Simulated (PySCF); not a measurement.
# C₃H₆B₂O: NMR shifts at several levels of theory, part 2 of 2

PySCF 2.14.0. Atoms count from 0. Earlier steps stand in the parts before.

### 9 Nuclear shieldings: wB97X-D/pcSseg-2

Job settings and geometry (Å):

```
{"job": {"kind": "nmr", "xc": "wB97X-D", "basis": "pcSseg-2", "pop": false}, "charge": 0, "multiplicity": 1}
B      3.108940     0.469836     0.597054
O      2.095686    -0.047141    -0.094645
B      1.055899    -0.564348    -0.766958
C     -0.370571    -0.321493    -0.292220
C     -1.527260    -0.150445     0.057082
C     -2.899806     0.060066     0.473283
H      3.511163     1.574165     0.306272
H      3.593967    -0.185616     1.492289
H      1.293532    -1.222559    -1.753941
H     -3.487240    -0.866953     0.382956
H     -3.380268     0.822083    -0.160846
H     -2.955703     0.404845     1.517414
```

With the program's defaults for keys left out, this is: GIAO wB97X-D/pcSseg-2 NMR shielding, non-relativistic, gas phase.

The program printed:

```text
coarse grid: 10240 points
cycle   1  E = -242.7789058144  dE =  7.350e-01  |g| = 6.885e-01  |ddm| = 2.419e+00
cycle   2  E = -242.7453907860  dE =  3.352e-02  |g| = 8.592e-01  |ddm| = 1.042e+00
cycle   3  E = -242.8724860543  dE = -1.271e-01  |g| = 7.816e-02  |ddm| = 6.011e-01
cycle   4  E = -242.8737647495  dE = -1.279e-03  |g| = 4.076e-02  |ddm| = 1.573e-01
cycle   5  E = -242.8741452584  dE = -3.805e-04  |g| = 1.601e-02  |ddm| = 5.917e-02
cycle   6  E = -242.8742027845  dE = -5.753e-05  |g| = 2.776e-03  |ddm| = 1.956e-02
cycle   7  E = -242.8742054432  dE = -2.659e-06  |g| = 6.189e-04  |ddm| = 8.384e-03
final grid: 99480 points
cycle   8  E = -242.8771718362  dE = -2.163e-04  |g| = 4.393e-03  |ddm| = 1.408e-01
cycle   9  E = -242.8771745130  dE = -2.677e-06  |g| = 2.490e-03  |ddm| = 1.087e-02
cycle  10  E = -242.8771755014  dE = -9.884e-07  |g| = 1.110e-03  |ddm| = 3.082e-03
cycle  11  E = -242.8771756930  dE = -1.916e-07  |g| = 3.773e-04  |ddm| = 1.147e-03
cycle  12  E = -242.8771757251  dE = -3.212e-08  |g| = 7.746e-05  |ddm| = 3.144e-04
cycle  13  E = -242.8771757267  dE = -1.578e-09  |g| = 5.047e-05  |ddm| = 1.441e-04
cycle  14  E = -242.8771757274  dE = -7.320e-10  |g| = 9.128e-06  |ddm| = 6.333e-05
converged SCF energy = -242.8771757274

GIAO shielding tensors (ppm)
atom      isotropic    diamagn.    paramagn.     s11        s22        s33       span
  0 B       57.637     194.981    -137.344     11.345     56.100    105.465     94.120
  1 O       16.459     405.645    -389.186   -119.484     67.726    101.137    220.621
  2 B       69.512     198.360    -128.848     34.136     67.491    106.910     72.774
  3 C       92.995     264.274    -171.280     -0.484      5.568    273.900    274.384
  4 C       64.793     267.469    -202.676    -27.986     -2.474    224.839    252.825
  5 C      178.881     241.308     -62.427    170.809    171.788    194.047     23.237
  6 H       26.046      29.162      -3.116     25.478     25.958     26.701      1.223
  7 H       26.054      28.907      -2.853     25.470     25.940     26.750      1.280
  8 H       26.459      27.824      -1.365     24.409     25.882     29.088      4.679
  9 H       29.378      27.933       1.445     24.816     27.599     35.720     10.904
 10 H       29.386      28.536       0.851     24.954     27.547     35.658     10.704
 11 H       29.453      29.443       0.010     24.679     27.724     35.955     11.276
```

Wall time 50 s (1 thread of Arm Neoverse V2, shared host); peak memory 1.3 GiB.

Key values: δ C4 119.6, C3 91.4, C5 5.5, B0 42.3, H6 5.31, H8 4.90 ppm (means over like atoms).

### 10 NMR shieldings: LC-wPBE/pcSseg-2

The job, as its differences from that of step 9:

```diff
@@ -1,2 +1,2 @@
-{"job": {"kind": "nmr", "xc": "wB97X-D", "basis": "pcSseg-2", "pop": false}, "charge": 0, "multiplicity": 1}
+{"job": {"kind": "nmr", "xc": "LC-wPBE", "basis": "pcSseg-2", "pop": false}, "charge": 0, "multiplicity": 1}
 B      3.108940     0.469836     0.597054
```

Method: GIAO LC-wPBE/pcSseg-2 NMR shielding, non-relativistic, gas phase.

The program printed:

```text
coarse grid: 10240 points
cycle   1  E = -242.6824162473  dE =  8.168e-01  |g| = 6.736e-01  |ddm| = 2.426e+00
cycle   2  E = -242.6806769489  dE =  1.739e-03  |g| = 7.633e-01  |ddm| = 8.878e-01
cycle   3  E = -242.7772722497  dE = -9.660e-02  |g| = 6.635e-02  |ddm| = 5.008e-01
cycle   4  E = -242.7784865155  dE = -1.214e-03  |g| = 3.447e-02  |ddm| = 1.391e-01
cycle   5  E = -242.7787758834  dE = -2.894e-04  |g| = 1.078e-02  |ddm| = 5.059e-02
cycle   6  E = -242.7788021350  dE = -2.625e-05  |g| = 3.812e-03  |ddm| = 1.588e-02
cycle   7  E = -242.7788066225  dE = -4.487e-06  |g| = 6.989e-04  |ddm| = 9.407e-03
final grid: 99480 points
cycle   8  E = -242.7803944134  dE = -1.201e-04  |g| = 3.663e-03  |ddm| = 1.132e-01
cycle   9  E = -242.7803961882  dE = -1.775e-06  |g| = 2.384e-03  |ddm| = 7.543e-03
cycle  10  E = -242.7803970778  dE = -8.896e-07  |g| = 7.586e-04  |ddm| = 2.397e-03
cycle  11  E = -242.7803971789  dE = -1.010e-07  |g| = 2.544e-04  |ddm| = 8.221e-04
cycle  12  E = -242.7803971917  dE = -1.281e-08  |g| = 4.239e-05  |ddm| = 3.081e-04
cycle  13  E = -242.7803971923  dE = -6.563e-10  |g| = 2.445e-05  |ddm| = 1.058e-04
converged SCF energy = -242.7803971923

GIAO shielding tensors (ppm)
atom      isotropic    diamagn.    paramagn.     s11        s22        s33       span
  0 B       53.351     193.705    -140.354      1.221     51.036    107.798    106.577
  1 O       18.868     404.307    -385.439   -114.860     69.761    101.703    216.563
  2 B       65.436     196.729    -131.293     25.315     62.130    108.862     83.547
  3 C       94.331     265.240    -170.909     -1.954      5.518    279.430    281.385
  4 C       64.165     268.421    -204.256    -29.482     -4.221    226.199    255.681
  5 C      183.167     238.505     -55.338    175.476    176.524    197.501     22.025
  6 H       25.917      29.126      -3.209     25.400     25.795     26.558      1.157
  7 H       25.925      28.899      -2.973     25.395     25.778     26.603      1.208
  8 H       26.353      28.058      -1.705     24.413     25.739     28.906      4.493
  9 H       29.451      27.852       1.598     24.832     27.559     35.960     11.128
 10 H       29.458      28.391       1.068     24.965     27.505     35.905     10.940
 11 H       29.529      29.225       0.303     24.702     27.685     36.199     11.497
```

Wall time 55 s (1 thread of Arm Neoverse V2, shared host); peak memory 1.2 GiB.

This run: δ C4 124.1, C3 94.0, C5 5.1, B0 45.6, H6 5.40, H8 4.96 ppm (means over like atoms).

### 11 Nuclear shieldings: PBE0/STO-3G

The job, as its differences from that of step 10:

```diff
@@ -1,2 +1,2 @@
-{"job": {"kind": "nmr", "xc": "LC-wPBE", "basis": "pcSseg-2", "pop": false}, "charge": 0, "multiplicity": 1}
+{"job": {"kind": "nmr", "xc": "PBE0", "basis": "STO-3G", "pop": true}, "charge": 0, "multiplicity": 1}
 B      3.108940     0.469836     0.597054
```

With the program's defaults for keys left out, this is: GIAO PBE0/STO-3G NMR shielding, non-relativistic, gas phase.

The program printed:

```text
coarse grid: 10240 points
cycle   1  E = -239.4694492242  dE =  6.900e-01  |g| = 5.009e-01  |ddm| = 4.500e+00
cycle   2  E = -239.2511666292  dE =  2.183e-01  |g| = 1.085e+00  |ddm| = 1.656e+00
cycle   3  E = -239.5518157721  dE = -3.006e-01  |g| = 7.629e-02  |ddm| = 1.062e+00
cycle   4  E = -239.5525028447  dE = -6.871e-04  |g| = 6.993e-02  |ddm| = 1.545e-01
cycle   5  E = -239.5537968245  dE = -1.294e-03  |g| = 1.424e-02  |ddm| = 7.507e-02
cycle   6  E = -239.5538582867  dE = -6.146e-05  |g| = 7.610e-04  |ddm| = 1.842e-02
cycle   7  E = -239.5538585013  dE = -2.146e-07  |g| = 3.361e-04  |ddm| = 1.806e-03
final grid: 99480 points
cycle   8  E = -239.5333393625  dE = -7.253e-07  |g| = 7.997e-03  |ddm| = 1.772e-02
cycle   9  E = -239.5333150741  dE =  2.429e-05  |g| = 1.239e-02  |ddm| = 2.220e-02
cycle  10  E = -239.5333575794  dE = -4.251e-05  |g| = 1.110e-03  |ddm| = 1.358e-02
cycle  11  E = -239.5333578613  dE = -2.819e-07  |g| = 5.173e-04  |ddm| = 1.553e-03
cycle  12  E = -239.5333579347  dE = -7.335e-08  |g| = 5.765e-05  |ddm| = 5.385e-04
cycle  13  E = -239.5333579356  dE = -8.671e-10  |g| = 1.367e-05  |ddm| = 6.769e-05
converged SCF energy = -239.5333579356

GIAO shielding tensors (ppm)
atom      isotropic    diamagn.    paramagn.     s11        s22        s33       span
  0 B       88.359     198.942    -110.584     53.511     78.674    132.890     79.379
  1 O      153.339     384.871    -231.533    -60.787    254.290    266.513    327.300
  2 B      100.164     199.882     -99.718     74.056     92.599    133.838     59.782
  3 C      161.761     266.710    -104.950    101.275    109.901    274.106    172.831
  4 C      141.205     267.157    -125.952     91.297    103.526    228.792    137.495
  5 C      219.248     243.961     -24.713    212.736    212.830    232.178     19.443
  6 H       27.464      30.496      -3.031     27.224     27.382     27.788      0.564
  7 H       27.474      30.326      -2.852     27.240     27.379     27.804      0.565
  8 H       27.853      29.952      -2.099     26.323     26.821     30.415      4.092
  9 H       31.003      28.331       2.672     26.283     28.279     38.446     12.162
 10 H       31.016      28.901       2.115     26.420     28.206     38.422     12.001
 11 H       31.080      29.693       1.386     26.216     28.344     38.678     12.463
```

Run time: 2.5 s. Hardware: 1 thread of Arm Neoverse V2, shared host; peak memory 0.51 GiB.

This run: δ C4 93.5, C3 72.9, C5 15.4, B0 40.4, H6 5.14, H8 4.75 ppm (means over like atoms).

### 12 Shielding tensors: PBE0/6-31G

The job, as its differences from that of step 11:

```diff
@@ -1,2 +1,2 @@
-{"job": {"kind": "nmr", "xc": "PBE0", "basis": "STO-3G", "pop": true}, "charge": 0, "multiplicity": 1}
+{"job": {"kind": "nmr", "xc": "PBE0", "basis": "6-31G", "pop": true}, "charge": 0, "multiplicity": 1}
 B      3.108940     0.469836     0.597054
```

Level: GIAO PBE0/6-31G NMR shielding, non-relativistic, gas phase.

The program printed:

```text
coarse grid: 10240 points
cycle   1  E = -242.4702214987  dE =  6.436e-01  |g| = 5.939e-01  |ddm| = 3.345e+00
cycle   2  E = -242.3029418705  dE =  1.673e-01  |g| = 1.081e+00  |ddm| = 1.218e+00
cycle   3  E = -242.5421756735  dE = -2.392e-01  |g| = 1.377e-01  |ddm| = 8.648e-01
cycle   4  E = -242.5465588736  dE = -4.383e-03  |g| = 6.414e-02  |ddm| = 2.013e-01
cycle   5  E = -242.5474209640  dE = -8.621e-04  |g| = 3.046e-02  |ddm| = 7.994e-02
cycle   6  E = -242.5476508656  dE = -2.299e-04  |g| = 1.133e-03  |ddm| = 2.587e-02
cycle   7  E = -242.5476512859  dE = -4.203e-07  |g| = 2.772e-04  |ddm| = 1.900e-03
final grid: 99480 points
cycle   8  E = -242.5032780258  dE = -1.052e-05  |g| = 6.616e-03  |ddm| = 1.990e-02
cycle   9  E = -242.5032673512  dE =  1.067e-05  |g| = 1.010e-02  |ddm| = 1.272e-02
cycle  10  E = -242.5032881650  dE = -2.081e-05  |g| = 1.689e-03  |ddm| = 8.044e-03
cycle  11  E = -242.5032888343  dE = -6.693e-07  |g| = 5.149e-04  |ddm| = 1.838e-03
cycle  12  E = -242.5032888991  dE = -6.473e-08  |g| = 1.136e-04  |ddm| = 5.193e-04
cycle  13  E = -242.5032889019  dE = -2.846e-09  |g| = 2.552e-05  |ddm| = 1.122e-04
cycle  14  E = -242.5032889021  dE = -1.768e-10  |g| = 4.446e-06  |ddm| = 3.410e-05
converged SCF energy = -242.5032889021

GIAO shielding tensors (ppm)
atom      isotropic    diamagn.    paramagn.     s11        s22        s33       span
  0 B       75.097     194.905    -119.808     29.276     77.592    118.423     89.146
  1 O       22.197     401.792    -379.595   -106.953     71.139    102.405    209.359
  2 B       85.941     198.920    -112.979     52.177     88.307    117.338     65.161
  3 C      115.850     267.834    -151.984     36.192     39.183    272.176    235.984
  4 C       91.052     266.581    -175.528     12.705     33.251    227.201    214.496
  5 C      192.517     248.091     -55.573    184.504    185.664    207.384     22.880
  6 H       26.178      29.491      -3.312     25.911     26.149     26.475      0.563
  7 H       26.183      29.357      -3.175     25.926     26.138     26.484      0.558
  8 H       26.798      28.930      -2.132     25.239     25.879     29.276      4.037
  9 H       30.531      27.692       2.839     26.027     28.840     36.726     10.700
 10 H       30.561      28.133       2.429     26.190     28.797     36.697     10.507
 11 H       30.608      28.777       1.831     25.915     28.930     36.980     11.066
```

It took 4.9 s on 1 thread of Arm Neoverse V2, shared host; peak memory 0.51 GiB.

This run: δ C4 108.5, C3 83.7, C5 7.0, B0 38.1, H6 6.43, H8 5.81 ppm (means over like atoms).

### 13 Run by run: NMR shifts

Shifts (ppm) of some atoms, chosen among heavy atoms and hydrogens apart, means over like atoms, with basis size and wall time:

```
               run     C4    C3    C5    H6    H8    B0     O1  functions   time
     PBE0/pcSseg-2  119.4  92.7   5.8  5.43  4.98  43.5  329.6        300   43 s
 mPW1PW91/pcSseg-2  119.2  92.5   6.1  5.39  4.95  43.3  325.9        300   43 s
     WP04/pcSseg-2  111.3  87.1   8.1  4.73  4.38  41.4  285.3        300   39 s
    B97-2/pcSseg-2  115.7  90.0   6.4  5.31  4.89  41.3  314.2        300   37 s
BHandHLYP/pcSseg-2  119.2  90.3   5.0  5.18  4.77  44.0  302.7        300   37 s
CAM-B3LYP/pcSseg-2  120.5  92.1   4.4  5.37  4.93  45.0  327.9        300   53 s
  wB97X-D/pcSseg-2  119.6  91.4   5.5  5.31  4.90  42.3  310.4        300   50 s
  LC-wPBE/pcSseg-2  124.1  94.0   5.1  5.40  4.96  45.6  313.8        300   55 s
       PBE0/STO-3G   93.5  72.9  15.4  5.14  4.75  40.4  188.4         36  2.5 s
        PBE0/6-31G  108.5  83.7   7.0  6.43  5.81  38.1  296.3         66  4.9 s
```

### 14 Outcome

This closing draws on all 2 parts.

```
                                                              quantity                                             value
                                                           point group                                                C1
                                  rotational constants (main isotopes)                             14.80, 1.33, 1.25 GHz
                                ¹³C shifts against TMS (PBE0/pcSseg-2)                              119.4, 92.7, 5.8 ppm
¹H shifts against TMS (PBE0/pcSseg-2, means over atoms taken as alike)                              5.43, 4.98, 2.03 ppm
                           ¹¹B shifts against BF3·OEt2 (PBE0/pcSseg-2)                                    43.5, 30.5 ppm
                                ¹⁷O shifts against H2O (PBE0/pcSseg-2)                                         329.6 ppm
                                              range of the shift of O1                                188.4 to 329.6 ppm
                                         property runs in this session  10, of which 0 failed and 1 gave unsound results
```

What this shows: Single values in the summary come from the first run of each kind that ended normally (PBE0/pcSseg-2), which need not be the best level. Over 6 steps the energy fell by 0.173 eV; of the close pairs, B0–H7 changed most, 1.157 to 1.211 Å. At PBE0/pcSseg-2: Shielding is most anisotropic at C3 (span 270 ppm, paramagnetic term -175 ppm). Across the 10 runs the shift of O1 moves most, between 188.4 (PBE0/STO-3G) and 329.6 ppm (PBE0/pcSseg-2). A minimal basis is unusable for shieldings, so that end is no result.
